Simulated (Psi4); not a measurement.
**C2H4I2 (1,2-diiodoethane): M06-L/def2-SVP (core potential)**

Aim: the energy change on altering one bond length of C2H4I2 (1,2-diiodoethane) at M06-L/def2-SVP (core potential), from 2 runs. 

The calculation is run with Psi4 1.11.

## Step 1: The molecule

C2H4I2 has 8 atoms, charge 0, and is taken as a singlet. As SMILES, `ICCI`. Geometry: relaxed at PBE0-D4/def2-TZVP. This is one conformer, not always the lowest.

Bond lengths: I1–C2 2.154 Å, C2–C3 1.495 Å, C3–I4 2.154 Å, C2–H5 1.087 Å, C2–H6 1.087 Å, C3–H7 1.087 Å, C3–H8 1.087 Å. Some angles: I1–C2–C3 109.3°, C2–C3–I4 109.3°, I1–C2–H5 105.6°, I1–C2–H6 105.6°, C3–C2–H5 112.9°, C3–C2–H6 112.9°, C2–C3–H7 112.9°, C2–C3–H8 112.9°, I4–C3–H7 105.6°, I4–C3–H8 105.6°.

## Step 2: A single-point energy at M06-L/def2-SVP (core potential)

job.py reads:

```python
import psi4

psi4.set_memory(2200000000)
psi4.set_num_threads(1)
psi4.core.set_output_file('psi4.out', False)

mol = psi4.geometry("""
0 1
I     -2.71330656     3.24212752    -2.12042389
C      0.46303959     1.04868462    -0.82613157
C     -0.46303959    -1.04877910     0.82599929
I      2.71338215    -3.24152281     2.12123647
H      1.39760365     0.37263509    -2.52516543
H      1.67932402     2.37049135     0.16914939
H     -1.39807608    -0.37271068     2.52474969
H     -1.67890828    -2.37088819    -0.16943284
units au
symmetry c1
""")

psi4.set_options({
    'basis': 'def2-SVP',
    'puream': True,
    'e_convergence': 1e-09,
    'd_convergence': 1e-08,
    'scf_type': 'pk',
    'dft_radial_points': 99,
    'dft_spherical_points': 590,
})

result, w = psi4.energy("M06-L", molecule=mol, return_wfn=True)
psi4.oeprop(w, "MULLIKEN_CHARGES", "QUADRUPOLE", "DIPOLE", title="M06-L")
print(f'total energy {result:.8f} hartree = {result * 27.211386:.5f} eV')
for k, v in sorted(psi4.core.scalar_variables().items()):
    print(f'{k:45s} {v:18.10f}')
```

Launch:

```
$ python job.py
```

psi4.out:

```text
[...]
    !!!  WARNING: ECP capability is in beta. Please check occupations closely.  !!!
[...]
  Running in c1 symmetry.
[...]
  Nuclear repulsion =  260.779775368910578
[...]
  Multiplicity = 1
[...]
  Nalpha       = 33
  Nbeta        = 33
[...]
    Number of basis functions: 100
[...]
   @RKS iter   1:  -673.89339056415042   -5.18082e+00   8.09312e-03 ADIIS/DIIS
[...]
   @RKS iter  11:  -674.28455966032050   -5.79803e-12   3.09454e-09 DIIS
[...]
  @RKS Final Energy:  -674.28455966032050
   => Energetics <=
    Nuclear Repulsion Energy =            260.7797753689105775
    One-Electron Energy =               -1659.7129362451833003
    Two-Electron Energy =                 781.7626370466839489
    DFT Exchange-Correlation Energy =     -57.1140358307317300
    Empirical Dispersion Energy =           0.0000000000000000
    VV10 Nonlocal Energy =                  0.0000000000000000
    Total Energy =                       -674.2845596603204967
[...]
 Multipole Moments:
 ------------------------------------------------------------------------------------
     Multipole            Electronic (a.u.)      Nuclear  (a.u.)        Total (a.u.)
 ------------------------------------------------------------------------------------
 L = 1.  Multiply by 2.5417464519 to convert [e a0] to [Debye]
 Dipole X            :          0.0003953           -0.0003999           -0.0000046
 Dipole Y            :          0.0034297           -0.0035153           -0.0000856
 Dipole Z            :          0.0046830           -0.0047898           -0.0001068
 Magnitude           :                                                    0.0001370
 L = 2.  Multiply by 1.3450342976 to convert [e a0^2] to [Debye ang]
 Quadrupole XX       :       -429.8168384          380.2315223          -49.5853161
 Quadrupole XY       :        425.5836330         -424.9789470            0.6046860
[...]
  Mulliken Charges: (a.u.)
   Center  Symbol    Alpha    Beta     Spin     Total
       1     I    12.50695 12.50695  0.00000 -0.01390
       2     C     3.11800  3.11800  0.00000 -0.23600
       3     C     3.11800  3.11800  0.00000 -0.23600
       4     I    12.50695 12.50695  0.00000 -0.01390
       5     H     0.43752  0.43752  0.00000  0.12495
       6     H     0.43752  0.43752  0.00000  0.12495
       7     H     0.43752  0.43752  0.00000  0.12495
       8     H     0.43752  0.43752  0.00000  0.12495
   Total alpha = 33.00000, Total beta = 33.00000, Total charge = -0.00000
```

Standard output:

```text
total energy -674.28455966 hartree = -18348.21743 eV
CURRENT ENERGY                                   -674.2845596603
CURRENT REFERENCE ENERGY                         -674.2845596603
DD SOLVATION ENERGY                                 0.0000000000
DFT FUNCTIONAL TOTAL ENERGY                      -674.2845596603
DFT TOTAL ENERGY                                 -674.2845596603
DFT VV10 ENERGY                                     0.0000000000
DFT XC ENERGY                                     -57.1140358307
GRID ELECTRONS ALPHA                               33.0000009600
GRID ELECTRONS BETA                                33.0000009600
GRID ELECTRONS TOTAL                               66.0000019200
NUCLEAR REPULSION ENERGY                          260.7797753689
ONE-ELECTRON ENERGY                             -1659.7129362452
PCM POLARIZATION ENERGY                             0.0000000000
PE ENERGY                                           0.0000000000
SCF ITERATION ENERGY                             -674.2845596603
SCF ITERATIONS                                     11.0000000000
SCF TOTAL ENERGY                                 -674.2845596603
TWO-ELECTRON ENERGY                               781.7626370467
XC GRID RADIAL POINTS                              99.0000000000
XC GRID SPHERICAL POINTS                          590.0000000000
XC GRID TOTAL POINTS                           429926.0000000000
```

Run time: 46 s. Hardware: 1 thread of Intel Xeon Platinum 8375C at 2.90GHz (Ice Lake), shared host; peak memory 1.1 GiB.

## Step 3: The distorted shape: energy and forces at M06-L/def2-SVP (core potential)

input.dat reads:

```
memory 2200 MB

molecule system {
  0 1
  I     -1.043758     2.603635    -1.821520
  C      0.637092     1.442915    -1.136610
  C     -0.245030    -0.554990     0.437100
  I      1.435860    -1.715340     1.122510
  H      1.131642     1.085165    -2.035700
  H      1.280722     2.142385    -0.609930
  H     -0.739830    -0.197230     1.336040
  H     -0.888440    -1.254620    -0.089660
  units angstrom
  symmetry c1
  no_reorient
  no_com
}

set {
  basis                def2-SVP
  puream               true
  e_convergence        1e-09
  d_convergence        1e-08
  scf_type             pk
  dft_radial_points    99
  dft_spherical_points 590
}

gradient("m06-l")
print_variables()
```

Launch:

```
$ psi4 input.dat output.dat -n 1
```

output.dat (excerpt; [...] marks lines left out):

```text
[...]
  Running in c1 symmetry.
[...]
  Nuclear repulsion =  227.077701874129303
[...]
  Multiplicity = 1
[...]
  Nalpha       = 33
  Nbeta        = 33
[...]
    Number of basis functions: 100
[...]
   @RKS iter   1:  -673.78457629209822   -5.67368e+00   7.63090e-03 DIIS/ADIIS
[...]
   @RKS iter  13:  -674.13805061657490   -6.25278e-12   3.25958e-09 DIIS
[...]
  @RKS Final Energy:  -674.13805061657490
   => Energetics <=
    Nuclear Repulsion Energy =            227.0777018741293034
    One-Electron Energy =               -1592.4610586877824971
    Two-Electron Energy =                 748.1425843836976810
    DFT Exchange-Correlation Energy =     -56.8972781866194381
    Empirical Dispersion Energy =           0.0000000000000000
    VV10 Nonlocal Energy =                  0.0000000000000000
    Total Energy =                       -674.1380506165749011
[...]
 Multipole Moments:
 ------------------------------------------------------------------------------------
     Multipole            Electronic (a.u.)      Nuclear  (a.u.)        Total (a.u.)
 ------------------------------------------------------------------------------------
 L = 1.  Multiply by 2.5417464519 to convert [e a0] to [Debye]
 Dipole X            :        -24.4511942           24.4511966            0.0000023
 Dipole Y            :        -55.3891186           55.3890538           -0.0000648
 Dipole Z            :         43.5988796          -43.5989297           -0.0000501
 Magnitude           :                                                    0.0000819
[...]
  -Total Gradient:
     Atom            X                  Y                   Z
    ------   -----------------  -----------------  -----------------
       1       -0.008501702635     0.009251005996    -0.005970171022
       2        0.033135602157     0.001318072704    -0.004435461934
       3       -0.033132376665    -0.001316730785     0.004437878177
       4        0.008500749307    -0.009247506168     0.005973248985
       5       -0.001436228060     0.016416960692     0.001511248318
       6       -0.003253732009     0.003553935684    -0.015835713489
       7        0.001442231766    -0.016419517411    -0.001512612043
       8        0.003245455434    -0.003556198894     0.015831605915
[...]
```

It took 60 s on 1 thread of Intel Xeon Platinum 8375C at 2.90GHz (Ice Lake), shared host; peak memory 1.2 GiB.

## Step 4: Results

Level: M06-L/def2-SVP (core potential).

| quantity | value |
| --- | --- |
| first shape: total energy | -674.28456 Eh |
| first shape: dipole moment | 0.00 D |
| first shape: HOMO energy | -6.32 eV |
| first shape: LUMO energy | -1.98 eV |
| first shape: HOMO–LUMO gap | 4.33 eV |
| distorted shape: total energy | -674.13805 Eh |
| distorted shape: dipole moment | 0.00 D |
| distorted shape: HOMO energy | -5.65 eV |
| distorted shape: LUMO energy | -3.83 eV |
| distorted shape: HOMO–LUMO gap | 1.83 eV |
| distorted shape: largest force on an atom | 1.720 eV/Å |
| energy change with the C2–C3 bond stretched from 1.495 to 2.692 Å | 3.987 eV |

In words: One bond (distorted shape) is far stretched, which a spin-restricted single reference describes badly; a broken-symmetry solution may lie lower. With the C2–C3 bond stretched from 1.495 to 2.692 Å the energy rises by 3.99 eV (385 kJ/mol). The first shape isn't relaxed at this level, so the change isn't measured from a minimum. A restricted reference can't describe the breaking bond well at this length. Mulliken charges (first shape) run from -0.24 on C2 to +0.12 on H5.
